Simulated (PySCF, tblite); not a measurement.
# AsH₃: metal-cation adducts, NMR shifts, part 2 of 3

tblite 0.8.0 and PySCF 2.14.0. Atoms count from 0. Earlier steps stand in the parts before.

### 13 Infrared spectrum with GFN2-xTB

What the job is given:

```
{"job": {"kind": "ir", "xc": "GFN2-xTB", "basis": "xTB"}, "charge": 1, "multiplicity": 1}
As    -0.193411     0.491907     0.573151
H     -0.776427    -0.887343     0.309943
H     -0.405063     0.990229    -0.834407
H      1.188255    -0.079700     0.300300
Al     0.336698    -0.771914     2.701183
```

The program printed:

```text
mode    cm-1     km/mol
  1     261.7     12.59
  2     278.2      1.55
  3     279.6     13.43
  4     870.1    140.88
  5     876.1      5.59
  6     945.5     65.38
  7    1788.4    258.97
  8    1825.8    175.71
  9    1845.2    299.98
ZPE 53.656  H(298)-E 67.598  G(298)-E -17.085 kJ/mol  S 284.03 J/(mol K)
```

Which atoms move in the most intense modes:

```tsv
cm⁻¹	km/mol	atoms
262	12.6	Al4 31 %, H2 29 %, As0 18 %, H3 11 %
280	13.4	Al4 44 %, H2 22 %, H1 16 %, As0 10 %
870	140.9	H2 45 %, H1 26 %, H3 26 %
876	5.6	H2 48 %, H3 26 %, H1 26 %
946	65.4	H3 49 %, H1 49 %
1788	259.0	H1 53 %, H3 46 %
1826	175.7	H3 52 %, H1 46 %
1845	300.0	H2 98 %
```

### 14 Optimising the geometry at PBE0-D3(BJ)/def2-SVP

This step treats AlAsH₃+, `[AsH3].[Al+]`.

What the job is given:

```
{"job": {"xc": "PBE0", "basis": "def2-SVP", "d3": "d3bj", "grid": 1, "kind": "geom"}, "charge": 1, "multiplicity": 1}
As    -0.193411     0.491907     0.573151
H     -0.776427    -0.887343     0.309943
H     -0.405063     0.990229    -0.834407
H      1.188255    -0.079700     0.300300
Al     0.336698    -0.771914     2.701183
```

The program printed:

```text
step   0  E = -2479.06524110  max force = 0.019506
step   1  E = -2479.07141462  max force = 0.009009
step   2  E = -2479.07662210  max force = 0.005528
step   3  E = -2479.08266514  max force = 0.005647
step   4  E = -2479.08616890  max force = 0.006768
step   5  E = -2479.08626217  max force = 0.001723
step   6  E = -2479.08603010  max force = 0.004328
step   7  E = -2479.08629151  max force = 0.002062
step   8  E = -2479.08637333  max force = 0.001034
step   9  E = -2479.08640207  max force = 0.000394
step  10  E = -2479.08641054  max force = 0.000323
optimisation converged
```

It took 13 s on 1 thread of Arm Neoverse V1, shared host.

Relaxation path: (the energy doesn't fall at every step)

```tsv
step	energy from step 0 (eV)	largest force component (eV/Å)
0	0.0000	1.0030
1	-0.1680	0.4633
2	-0.3097	0.2843
3	-0.4741	0.2904
4	-0.5695	0.3480
5	-0.5720	0.0886
6	-0.5657	0.2226
7	-0.5728	0.1060
8	-0.5750	0.0532
9	-0.5758	0.0203
10	-0.5760	0.0166
```

Close pairs (by a distance rule), those that changed most:

```tsv
bond	before (Å)	after (Å)	change (Å)
As0–Al4	2.531	2.918	+0.387
As0–H1	1.520	1.508	-0.013
As0–H3	1.520	1.508	-0.011
As0–H2	1.508	1.508	+0.000
```

The end geometry stands in the next job.

```tsv
at the end point	value
point group (found at 0.08 Å tolerance)	C3v
rotational constants (GHz, main isotopes)	94.497, 2.838, 2.838
```

### 15 Harmonic vibrations (AlAsH3+): PBE0-D3(BJ)/def2-SVP

What the job is given:

```
{"job": {"xc": "PBE0", "basis": "def2-SVP", "d3": "d3bj", "grid": 2, "kind": "hessian"}, "charge": 1, "multiplicity": 1}
As     0.019195    -0.033753     0.454127
H     -0.847330    -0.956241    -0.365282
H     -0.505704     1.299807    -0.015621
H      1.287880    -0.105338    -0.358752
Al     0.195421    -0.460227     3.335662
```

The program printed:

```text
coarse grid: 21104 points
cycle   1  E = -2479.0725364362  dE = -6.536e-01  |g| = 2.020e-01  |ddm| = 1.881e+00
cycle   2  E = -2479.0838862870  dE = -1.135e-02  |g| = 1.363e-01  |ddm| = 8.171e-01
cycle   3  E = -2479.0863375134  dE = -2.451e-03  |g| = 2.012e-02  |ddm| = 1.272e-01
cycle   4  E = -2479.0864016746  dE = -6.416e-05  |g| = 5.384e-03  |ddm| = 3.233e-02
cycle   5  E = -2479.0864101416  dE = -8.467e-06  |g| = 1.115e-03  |ddm| = 1.238e-02
final grid: 41080 points
cycle   6  E = -2479.0864007105  dE = -1.527e-07  |g| = 1.162e-03  |ddm| = 2.917e-03
cycle   7  E = -2479.0864007331  dE = -2.263e-08  |g| = 1.283e-03  |ddm| = 2.690e-03
cycle   8  E = -2479.0864009541  dE = -2.210e-07  |g| = 5.800e-05  |ddm| = 1.181e-03
cycle   9  E = -2479.0864009556  dE = -1.537e-09  |g| = 3.594e-06  |ddm| = 1.017e-04
cycle  10  E = -2479.0864009556  dE = -1.819e-12  |g| = 1.118e-06  |ddm| = 8.567e-06
converged SCF energy = -2479.0864009556

mode    cm-1
  1     173.8
  2     221.1
  3     229.2
  4     865.7
  5     994.7
  6     996.3
  7    2293.3
  8    2319.8
  9    2322.3
ZPE 62.302  H(298)-E 76.903  G(298)-E -7.735 kJ/mol  S 283.88 J/(mol K)
```

It took 20 s on 1 thread of Arm Neoverse V1, shared host; peak memory 0.89 GiB.

Zero-point energy 62.30 kJ/mol (xTB gave 53.66).

### 16 Single point (AlAsH3+): wB97X-D3(BJ)/def2-TZVP

Geometry: PBE0-D3(BJ)/def2-SVP.

What the job is given:

```
{"job": {"kind": "sp", "xc": "wB97X", "basis": "def2-TZVP", "d3": "d3bj", "grid": 2}, "charge": 1, "multiplicity": 1}
As     0.019195    -0.033753     0.454127
H     -0.847330    -0.956241    -0.365282
H     -0.505704     1.299807    -0.015621
H      1.287880    -0.105338    -0.358752
Al     0.195421    -0.460227     3.335662
```

The program printed:

```text
coarse grid: 21104 points
cycle   1  E = -2479.7717278299  dE = -7.259e-01  |g| = 4.118e-01  |ddm| = 1.560e+00
cycle   2  E = -2479.7913192612  dE = -1.959e-02  |g| = 3.381e-01  |ddm| = 6.149e-01
cycle   3  E = -2479.7994840990  dE = -8.165e-03  |g| = 2.978e-02  |ddm| = 1.481e-01
cycle   4  E = -2479.7998699999  dE = -3.859e-04  |g| = 1.078e-02  |ddm| = 6.233e-02
cycle   5  E = -2479.7999037573  dE = -3.376e-05  |g| = 1.984e-03  |ddm| = 1.507e-02
cycle   6  E = -2479.7999081729  dE = -4.416e-06  |g| = 3.608e-04  |ddm| = 7.032e-03
final grid: 41080 points
cycle   7  E = -2479.7999190940  dE = -1.529e-07  |g| = 1.593e-04  |ddm| = 1.476e-03
cycle   8  E = -2479.7999191169  dE = -2.297e-08  |g| = 8.451e-05  |ddm| = 5.421e-04
cycle   9  E = -2479.7999191204  dE = -3.443e-09  |g| = 5.133e-05  |ddm| = 1.817e-04
converged SCF energy = -2479.7999191204
```

Run time: 2 s. Hardware: 1 thread of Arm Neoverse V1, shared host.

### 17 Geometry optimisation with GFN2-xTB

This step treats NaAsH3+, `[AsH3].[Na+]`.

What the job is given:

```
{"job": {"kind": "relax", "xc": "GFN2-xTB", "basis": "xTB"}, "charge": 1, "multiplicity": 1}
As     0.026400    -0.016100     0.620100
H     -0.766300    -0.998900    -0.260300
H     -0.477900     1.163100    -0.193800
H      1.259000    -0.129000    -0.256800
Na     0.128000    -0.325100     3.610500
```

The program printed:

```text
step      E/eV     max force
  0    -101.23461    0.893
  1    -101.25543    0.546
  2    -101.27013    0.199
  3    -101.27085    0.103
  4    -101.27192    0.092
  5    -101.27378    0.105
  6    -101.27493    0.102
  7    -101.27557    0.077
  8    -101.27599    0.078
  9    -101.27680    0.090
 10    -101.27817    0.167
 11    -101.27987    0.189
 12    -101.28092    0.123
 13    -101.28130    0.049
 14    -101.28138    0.033
 15    -101.28144    0.039
 16    -101.28153    0.037
 17    -101.28161    0.026
 18    -101.28165    0.018
 19    -101.28166    0.009
```

Step by step:

```tsv
step	energy from step 0 (eV)	largest force (eV/Å)
0	0.0000	0.8930
1	-0.0208	0.5462
2	-0.0355	0.1989
3	-0.0362	0.1033
4	-0.0373	0.0919
5	-0.0392	0.1051
6	-0.0403	0.1024
7	-0.0410	0.0766
8	-0.0414	0.0775
9	-0.0422	0.0898
10	-0.0436	0.1667
11	-0.0453	0.1887
12	-0.0463	0.1230
13	-0.0467	0.0490
14	-0.0468	0.0333
15	-0.0468	0.0394
16	-0.0469	0.0370
17	-0.0470	0.0259
18	-0.0470	0.0177
19	-0.0470	0.0095
```

Distances of close pairs at the start and the end, largest changes first:

```tsv
bond	before (Å)	after (Å)	change (Å)
As0–Na4	3.008	2.871	-0.137
As0–H1	1.539	1.483	-0.056
As0–H2	1.519	1.483	-0.036
As0–H3	1.517	1.484	-0.033
```

The end geometry stands in the next job.

### 18 Vibrational analysis with GFN2-xTB

What the job is given:

```
{"job": {"kind": "ir", "xc": "GFN2-xTB", "basis": "xTB"}, "charge": 1, "multiplicity": 1}
As     0.027316    -0.041530     0.626187
H     -0.734681    -0.974150    -0.239877
H     -0.472109     1.140903    -0.116872
H      1.231496    -0.139463    -0.234704
Na     0.117142    -0.291740     3.484982
```

The program printed:

```text
mode    cm-1     km/mol
  1     119.6     17.62
  2     190.5      6.52
  3     191.1      6.56
  4     947.0    387.09
  5    1007.6     92.55
  6    1008.4     92.53
  7    2037.9    483.67
  8    2038.8    478.02
  9    2050.6    105.76
ZPE 57.370  H(298)-E 72.448  G(298)-E -12.896 kJ/mol  S 286.24 J/(mol K)
```

The strongest bands and the atoms that carry them (share of the mass-weighted mode):

```tsv
cm⁻¹	km/mol	atoms
120	17.6	Na4 77 %, As0 22 %
191	6.6	H1 40 %, H3 36 %, H2 17 %
947	387.1	H1 33 %, H3 33 %, H2 32 %
1008	92.5	H1 46 %, H3 35 %, H2 19 %
1008	92.5	H2 48 %, H3 31 %, H1 20 %
2038	483.7	H3 66 %, H1 27 %
2039	478.0	H2 54 %, H1 40 %
2051	105.8	H2 40 %, H1 31 %, H3 28 %
```

### 19 Geometry optimisation at PBE0-D3(BJ)/def2-SVP

This step treats NaAsH3+, `[AsH3].[Na+]`.

What the job is given:

```
{"job": {"xc": "PBE0", "basis": "def2-SVP", "d3": "d3bj", "grid": 1, "kind": "geom"}, "charge": 1, "multiplicity": 1}
As     0.027316    -0.041530     0.626187
H     -0.734681    -0.974150    -0.239877
H     -0.472109     1.140903    -0.116872
H      1.231496    -0.139463    -0.234704
Na     0.117142    -0.291740     3.484982
```

The program printed:

```text
step   0  E = -2399.05651321  max force = 0.013347
step   1  E = -2399.05900669  max force = 0.002804
step   2  E = -2399.05938632  max force = 0.001862
step   3  E = -2399.05939692  max force = 0.000631
step   4  E = -2399.05939956  max force = 0.000036
optimisation converged
```

Run time: 5.4 s. Hardware: 1 thread of Arm Neoverse V1, shared host.

Relaxation path:

```tsv
step	energy from step 0 (eV)	largest force component (eV/Å)
0	0.0000	0.6863
1	-0.0679	0.1442
2	-0.0782	0.0957
3	-0.0785	0.0324
4	-0.0785	0.0019
```

Distances of close pairs at the start and the end, largest changes first:

```tsv
bond	before (Å)	after (Å)	change (Å)
As0–Na4	2.871	2.948	+0.076
As0–H3	1.484	1.510	+0.026
As0–H2	1.483	1.509	+0.026
As0–H1	1.483	1.509	+0.026
```

The final coordinates are the input of the step that follows.

```tsv
at the end point	value
point group (found at 0.08 Å tolerance)	C3v
rotational constants (GHz, main isotopes)	97.723, 3.128, 3.128
```

### 20 Harmonic vibrations (NaAsH₃+): PBE0-D3(BJ)/def2-SVP

What the job is given:

```
{"job": {"xc": "PBE0", "basis": "def2-SVP", "d3": "d3bj", "grid": 2, "kind": "hessian"}, "charge": 1, "multiplicity": 1}
As     0.020502    -0.046846     0.565823
H     -0.789860    -1.036978    -0.234341
H     -0.506561     1.206850    -0.087716
H      1.296269    -0.157177    -0.233593
Na     0.145133    -0.267312     3.502504
```

The program printed:

```text
coarse grid: 20864 points
cycle   1  E = -2399.0558643843  dE = -6.759e-01  |g| = 1.663e-01  |ddm| = 1.756e+00
cycle   2  E = -2399.0582059502  dE = -2.342e-03  |g| = 1.266e-01  |ddm| = 2.182e-01
cycle   3  E = -2399.0593703357  dE = -1.164e-03  |g| = 1.272e-02  |ddm| = 6.966e-02
cycle   4  E = -2399.0593962414  dE = -2.591e-05  |g| = 3.259e-03  |ddm| = 1.950e-02
cycle   5  E = -2399.0593995205  dE = -3.279e-06  |g| = 3.229e-04  |ddm| = 5.986e-03
final grid: 40504 points
cycle   6  E = -2399.0594008866  dE = -2.407e-08  |g| = 2.912e-04  |ddm| = 9.110e-04
cycle   7  E = -2399.0594008916  dE = -4.945e-09  |g| = 3.158e-04  |ddm| = 6.994e-04
cycle   8  E = -2399.0594009102  dE = -1.859e-08  |g| = 2.429e-05  |ddm| = 3.105e-04
cycle   9  E = -2399.0594009104  dE = -1.942e-10  |g| = 5.505e-07  |ddm| = 2.717e-05
cycle  10  E = -2399.0594009104  dE = -1.091e-11  |g| = 1.961e-07  |ddm| = 1.919e-06
converged SCF energy = -2399.0594009104

mode    cm-1
  1     157.4
  2     239.6
  3     240.2
  4     894.2
  5    1012.2
  6    1012.6
  7    2297.4
  8    2315.5
  9    2317.7
ZPE 62.724  H(298)-E 77.256  G(298)-E -6.847 kJ/mol  S 282.08 J/(mol K)
```

Wall time 17 s (1 thread of Arm Neoverse V1, shared host); peak memory 0.85 GiB.

Zero-point energy 62.72 kJ/mol (xTB gave 57.37).

### 21 Single point (NaAsH3+): wB97X-D3(BJ)/def2-TZVP

Geometry: PBE0-D3(BJ)/def2-SVP.

What the job is given:

```
{"job": {"kind": "sp", "xc": "wB97X", "basis": "def2-TZVP", "d3": "d3bj", "grid": 2}, "charge": 1, "multiplicity": 1}
As     0.020502    -0.046846     0.565823
H     -0.789860    -1.036978    -0.234341
H     -0.506561     1.206850    -0.087716
H      1.296269    -0.157177    -0.233593
Na     0.145133    -0.267312     3.502504
```

The program printed:

```text
coarse grid: 20864 points
cycle   1  E = -2399.7140276615  dE = -7.290e-01  |g| = 4.027e-01  |ddm| = 1.555e+00
cycle   2  E = -2399.7262684672  dE = -1.224e-02  |g| = 3.474e-01  |ddm| = 3.623e-01
cycle   3  E = -2399.7347804590  dE = -8.512e-03  |g| = 2.118e-02  |ddm| = 1.427e-01
cycle   4  E = -2399.7350464507  dE = -2.660e-04  |g| = 7.523e-03  |ddm| = 3.896e-02
cycle   5  E = -2399.7350671396  dE = -2.069e-05  |g| = 1.575e-03  |ddm| = 9.416e-03
cycle   6  E = -2399.7350684756  dE = -1.336e-06  |g| = 4.374e-04  |ddm| = 3.025e-03
final grid: 40504 points
cycle   7  E = -2399.7350857731  dE = -6.045e-08  |g| = 3.207e-04  |ddm| = 6.898e-04
cycle   8  E = -2399.7350857801  dE = -7.065e-09  |g| = 2.841e-04  |ddm| = 3.254e-04
cycle   9  E = -2399.7350857859  dE = -5.770e-09  |g| = 1.942e-05  |ddm| = 1.110e-04
converged SCF energy = -2399.7350857859
```

Run time: 1.7 s. Hardware: 1 thread of Arm Neoverse V1, shared host.

### 22 Metal-cation adducts: wB97X-D3(BJ)/def2-TZVP

This step combines the energies above: geometries from PBE0-D3(BJ)/def2-SVP, zero-point and thermal terms from PBE0-D3(BJ)/def2-SVP.

What the job is given:

```
{"job": {"kind": "mc", "partners": ["Ag+", "Al+", "Na+"], "geom": {"xc": "PBE0", "basis": "def2-SVP", "d3": "d3bj", "grid": 1}, "hess": 1, "level": {"xc": "wB97X", "basis": "def2-TZVP", "d3": "d3bj"}}, "charge": 0, "multiplicity": 1}
As     0.010172    -0.009964     0.625351
H     -0.755597    -1.007525    -0.237281
H     -0.495331     1.170725    -0.196973
H      1.261454    -0.143613    -0.236158
```

Output (the driver's rows laid out field by field):

```text
metal-cation adducts, wB97X-D3(BJ)/def2-TZVP // PBE0-D3(BJ)/def2-SVP

row 1
  formula                 AgAsH3
  charge                  1
  multiplicity            1
  smiles                  [AsH3].[Ag+]
  kept                    yes
  pieces                  1
  point_group             C3v
  partner                 Ag+
  start_atom              0
  bound_to                0 As 2.501
  nearest                 0 As 2.501
  parent_bonds_kept       yes
  electronic              198.99
  enthalpy                194.71
  free_energy             164.01

row 2
  formula                 AlAsH3
  charge                  1
  multiplicity            1
  smiles                  [AsH3].[Al+]
  kept                    yes
  pieces                  2
  point_group             C3v
  partner                 Al+
  start_atom              0
  nearest                 0 As 2.918
  parent_bonds_kept       yes
  electronic              104.19
  enthalpy                101.53
  free_energy             74.99
  partner_charge          0.668

row 3
  formula                 AsH3Na
  charge                  1
  multiplicity            1
  smiles                  [AsH3].[Na+]
  kept                    yes
  pieces                  1
  point_group             C3v
  partner                 Na+
  start_atom              0
  bound_to                0 As 2.948
  nearest                 0 As 2.948
  parent_bonds_kept       yes
  electronic              85.15
  enthalpy                82.13
  free_energy             55.66
  partner_charge          0.89
```

It took 2 min on 1 thread of Arm Neoverse V1, shared host.

Some single points behind these values are not shown above.

Energy given off on binding (kJ/mol, gas phase, 298 K for the thermal columns):

```tsv
partner	nearest atom	electronic	enthalpy	free energy
Ag+	As0, 2.50 Å	199.0	194.7	164.0
Al+	As0, 2.92 Å	104.2	101.5	75.0
Na+	As0, 2.95 Å	85.2	82.1	55.7
```

[end of part 2 of 3]
